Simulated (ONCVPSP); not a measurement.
**Pseudopotential generation for H: ONCV, LDA (Perdew-Wang 92)**

Aim: build the potential from the settings below, then test how well it stands in for the atom: other configurations, scattering, ghost states and the plane-wave cutoff that it needs.

Method: ONCVPSP 4.0.1.1 (patched build), LDA (Perdew-Wang 92), scalar-relativistic.

## (1) Settings

The settings as typed:

```
element                 : hydrogen (H, Z = 1)
type                    : optimised norm-conserving Vanderbilt (ONCV)
frozen core             : none
valence charge          : 1
reference configuration : 1s1
partial waves           : 1s: rc 1.30 bohr, ncon 4, nbas 8, qcut 4 1/bohr, 3 projectors, debl 1 Ha; p scattering state at 0.03 Ha: rc 1.15 bohr, ncon 4, nbas 7, qcut 7.9 1/bohr, 2 projectors, debl 1.6 Ha
local potential         : polynomial inside 0.85 bohr (lpopt 5, dvloc0 -1 Ha)
core correction         : not asked for
```

The nodes and maxima of the atom's own shells, from an earlier all-electron run, set the scale for the radii.

All-electron outer shells of the reference configuration (LDA (PZ), scalar-relativistic, ld1.x):

```csv
shell,level (eV),outermost node (bohr),outermost maximum (bohr)
1s,-6.36,–,1.05
```

## (2) Generating the potential

File H.dat:

```
# ATOM AND REFERENCE CONFIGURATION
# atsym  z   nc   nv     iexc    psfile
  H 1.00    0    1  -001012      upf
#
#   n    l    f
    1    0    1.00
#
# PSEUDOPOTENTIAL AND OPTIMIZATION
# lmax
    1
#
#   l,   rc,      ep,       ncon, nbas, qcut
    0    1.30    0.00    4    8    4.00
    1    1.15    0.03    4    7    7.90
#
# LOCAL POTENTIAL
# lloc, lpopt,  rc(5),   dvloc0
    4    5    0.85   -1.00
#
# VANDERBILT-KLEINMAN-BYLANDER PROJECTORs
# l, nproj, debl
    0    3    1.00
    1    2    1.60
#
# MODEL CORE CHARGE
# icmod, fcfact, rcfact
    0    0.00    0.00
#
# LOG DERIVATIVE ANALYSIS
# epsh1, epsh2, depsh
   -2.00    5.00    0.02
#
# OUTPUT GRID
# rlmax, drl
    6.00    0.01
#
# TEST CONFIGURATIONS
# ncnf
    1
# nvcnf
#   n    l    f
    1
    1    0    0.50
#
```

Command:

```
$ oncvpsp.x < H.dat > H.out
```

The output, H.out (without the consistency checks and plot data):

```text
ONCVPSP  (Optimized Norm-Conservinng Vanderbilt PSeudopotential)
scalar-relativistic version 4.0.1.1, modified

#   n    l    f        energy (Ha)
    1    0    1.00    -2.3345876E-01

Reference configufation results
  iterations    20
  all-electron total energy (Ha)   -4.45672080D-01

Begin loop to  construct optimized pseudo wave functions
and semi-local pseudopoentials for all angular momenta

   Wellstate for l =  0  n =  2
     eigenvalue =   0.7665
     asymptotic potential =   1.2665
     half-point radius =  3.1401

   Wellstate for l =  0  n =  3
     eigenvalue =   1.7665
     asymptotic potential =   2.2665
     half-point radius =  3.6094

Calculating optimized projector #   1

 for l=   0

    Fraction of norm inside rc  0.425932
    Optimizing pswf for qcut=   4.01 a_B^-1,  ecut=   8.05 Ha
    Residual kinetic energy error=  3.52D-03 Ha

    Energy error per electron        Cutoff
         Ha          eV             Ha
         0.01000     0.27211        5.83
         0.00100     0.02721       18.64
         0.00010     0.00272       89.85
         0.00001     0.00027      107.22

Calculating optimized projector #   2

 for l=   0

    Fraction of norm inside rc  0.209835
    Optimizing pswf for qcut=   4.01 a_B^-1,  ecut=   8.05 Ha
    Residual kinetic energy error=  6.01D-03 Ha

    Energy error per electron        Cutoff
         Ha          eV             Ha
         0.01000     0.27211        6.91
         0.00100     0.02721       11.88
         0.00010     0.00272       45.47
         0.00001     0.00027      130.74

Calculating optimized projector #   3

 for l=   0

    Fraction of norm inside rc  0.104063
    Optimizing pswf for qcut=   4.01 a_B^-1,  ecut=   8.05 Ha
    Residual kinetic energy error=  8.45D-03 Ha

    Energy error per electron        Cutoff
         Ha          eV             Ha
         0.01000     0.27211        7.65
         0.00100     0.02721       12.58
         0.00010     0.00272       26.20
         0.00001     0.00027       80.27

   Wellstate for l =  1  n =  2
     eigenvalue =   0.0300
     asymptotic potential =   0.5300
     half-point radius = 27.1354

   Wellstate for l =  1  n =  3
     eigenvalue =   1.6300
     asymptotic potential =   2.1300
     half-point radius =  3.2310

Calculating optimized projector #   1

 for l=   1

    Fraction of norm inside rc  0.001642
    Optimizing pswf for qcut=   7.90 a_B^-1,  ecut=  31.20 Ha
    Residual kinetic energy error=  1.01D-08 Ha

    Energy error per electron        Cutoff
         Ha          eV             Ha
         0.01000     0.27211        0.21
         0.00100     0.02721        0.87
         0.00010     0.00272        2.70
         0.00001     0.00027        7.21

Calculating optimized projector #   2

 for l=   1

    Fraction of norm inside rc  0.111021
    Optimizing pswf for qcut=   7.90 a_B^-1,  ecut=  31.20 Ha
    Residual kinetic energy error=  2.05D-06 Ha

    Energy error per electron        Cutoff
         Ha          eV             Ha
         0.01000     0.27211        4.33
         0.00100     0.02721        9.34
         0.00010     0.00272       17.34
         0.00001     0.00027       25.85

Construct Vanderbilt / Kleinmman-Bylander projectors

B matrix Hermiticity error, ll=   0
   1   2    1.8442E-05
   1   3   -3.3289E-05
   2   3    1.8083E-05

  Orthonormal projector coefficients  2.2552E+01 -9.7651E+00 -7.9669E-01

B matrix Hermiticity error, ll=   1
   1   2    1.6317E-06

  Orthonormal projector coefficients -4.2984E-01  3.2924E-01

Pseudoatom total energy   -0.444549

Diagnostic tests using Vanderbilt-Kleinman-Bylander pseudopotentials
  1 or more projectors used as specified by nproj input data

   l    rcore       rmatch      e in        delta e   norm test  slope test

   0   1.3047798   1.3443958  -0.2334588  -0.0000014   1.0000084   1.0000179
   0   1.3047798   1.3443958   0.7665412  -0.0000002   1.0000461   1.0000461
   0   1.3047798   1.3443958   1.7665412   0.0000021   1.0000782   1.0000782

   1   1.1507464   1.1856856   0.0300000  -0.0000092   1.0000286   1.0000286
   1   1.1507464   1.1856856   1.6300000  -0.0000007   1.0000486   1.0000486

 Testing for bound ghosts
   n   l    E NL Schr. Eq   E Basis Diag.   E Cutoff

   1   0       -0.233460       -0.204083    203.97

 Testing for highly-localized positive-energy ghosts
       l    <radius>/rc     E Basis Diag.   E Cutoff

Test configuration 0

   n   l     f        eae           eps        diff
   1   0  1.0000   -0.23345876   -0.23346014   -1.38D-06

    Total energies and differences
      AE_ref= -4.45672080D-01  AE_tst= -4.45672080D-01  dif=  0.00D+00
      PS_ref= -4.44549472D-01  PS_tst= -4.44549472D-01  dif=  1.67D-16
      PSP excitation error= -1.67D-16

Test configuration 1

   n   l     f        eae           eps        diff
   1   0  0.5000   -0.45310618   -0.45210848    9.98D-04

    Total energies and differences
      AE_ref= -4.45672080D-01  AE_tst= -2.75090234D-01  dif=  1.71D-01
      PS_ref= -4.44549472D-01  PS_tst= -2.74162835D-01  dif=  1.70D-01
      PSP excitation error=  1.95D-04
```

It took 2.7 s on 1 thread of Neoverse-N1, shared host.

All-electron and pseudo partial waves u(r) = r·R(r), from the program's wave files:

```
r (bohr)   1s AE   1s PS
   0.065  0.1128  0.0821
   0.130  0.2113  0.1638
   0.195  0.2971  0.2439
   0.260  0.3712  0.3206
   0.325  0.4349  0.3919
   0.390  0.4892  0.4562
   0.455  0.5351  0.5130
   0.520  0.5736  0.5629
   0.585  0.6054  0.6063
   0.650  0.6312  0.6433
   0.715  0.6518  0.6731
   0.780  0.6676  0.6942
   0.845  0.6794  0.7062
   0.910  0.6874  0.7100
   0.975  0.6922  0.7079
   1.040  0.6941  0.7028
   1.105  0.6936  0.6970
   1.170  0.6908  0.6916
   1.235  0.6861  0.6862
   1.300  0.6798  0.6797
   1.365  0.6719  0.6719
   1.430  0.6629  0.6629
   1.495  0.6527  0.6527
   1.560  0.6417  0.6417
   1.625  0.6299  0.6299
   1.690  0.6174  0.6174
```

## (3) The configuration tests of the same run

Excitation and ionisation energies from 1s1, with the error of the potential.

| valence configuration | charge | ΔE all-electron (eV) | error AE − PS (meV) |
| --- | --- | --- | --- |
| 1s0.5 | +0.5 | 4.642 | +5.3 |

## (4) Scattering by logarithmic derivatives

Taken from the files of the generation run. The phase is arctan(r·R′/R) of the radial function R, unwrapped, with energies in Ha. A pole is an energy at which the radial function vanishes at the test radius. The pseudo phase is shifted by a multiple of π to meet the all-electron one at the reference energy. Levels narrower than the energy grid can be missing from the poles. The last column is the largest difference on the grid between −0.5 and +0.5 Ha.

```tsv
channel	radius (bohr)	reference (Ha)	poles AE	poles PS	window around the reference with phases within 0.05 rad (Ha)	largest difference near zero (rad)
s	1.32	-0.23	1.16	1.16	the whole range	0.000
p	1.16	0.03	none	none	the whole range	0.000
```

Phases (rad) along the scan:

```
E (Ha)    s AE    s PS    p AE    p PS
 -1.98   0.849   0.849   1.016   1.016
 -1.62   0.685   0.686   0.964   0.964
 -1.26   0.420   0.420   0.900   0.900
 -0.90  -0.002  -0.002   0.818   0.818
 -0.54  -0.521  -0.521   0.713   0.713
 -0.18  -0.938  -0.938   0.576   0.576
  0.18  -1.204  -1.204   0.395   0.395
  0.54  -1.376  -1.376   0.166   0.166
  0.90  -1.498  -1.498  -0.104  -0.104
  1.26  -1.596  -1.596  -0.383  -0.383
  1.62  -1.684  -1.684  -0.632  -0.632
  1.98  -1.773  -1.773  -0.834  -0.834
  2.34  -1.877  -1.877  -0.989  -0.989
  2.70  -2.011  -2.011  -1.109  -1.109
  3.06  -2.211  -2.211  -1.201  -1.201
  3.42  -2.538  -2.538  -1.275  -1.275
  3.78  -3.046  -3.046  -1.334  -1.334
  4.14  -3.586  -3.586  -1.384  -1.384
  4.50  -3.953  -3.953  -1.427  -1.427
  4.86  -4.169  -4.170  -1.464  -1.464
```

## (5) Convergence and ghost test

From the same output: the cutoffs (Ha) at which the residual kinetic energy of the hardest occupied pseudo-wave falls to 1 and 0.1 mHa per electron are 19 Ha and 90 Ha.

The program's own ghost test: no bound ghost flagged; no localised positive-energy state flagged.

Cutoff (Ha) at which the first wave of each channel reaches a given error (Ha per electron):

```
  error      s    p
1.0e-02    5.8  0.2
3.2e-03    8.3  0.4
1.0e-03   18.6  0.9
3.2e-04   52.9  1.6
1.0e-04   89.9  2.7
3.2e-05   99.9  4.5
1.0e-05  107.2  7.2
```

## (6) What came out

```
                                                quantity                value
  cutoffs for 1 and 0.1 mHa per electron, occupied waves      19 Ha and 90 Ha
                                            bound ghosts           none found
                                          GHOST(+) flags   none at low energy
                            largest test error (AE − PS)  +5.3 meV, for 1s0.5
largest phase difference near zero energy, channels read            0.000 rad
```

**Reading.** By total energies transferability is good: the largest error is 5.3 meV on 4.6 eV, for 1s0.5. By its cutoff, 19 Ha for the looser tolerance, it is of middling hardness. The tighter tolerance needs 90 Ha, and converged work needs a cutoff nearer that. The program's ghost test flags no bound state. Near zero energy the phases of the channels with partial waves agree within 0.001 rad. All of this concerns the isolated atom, not yet a solid.
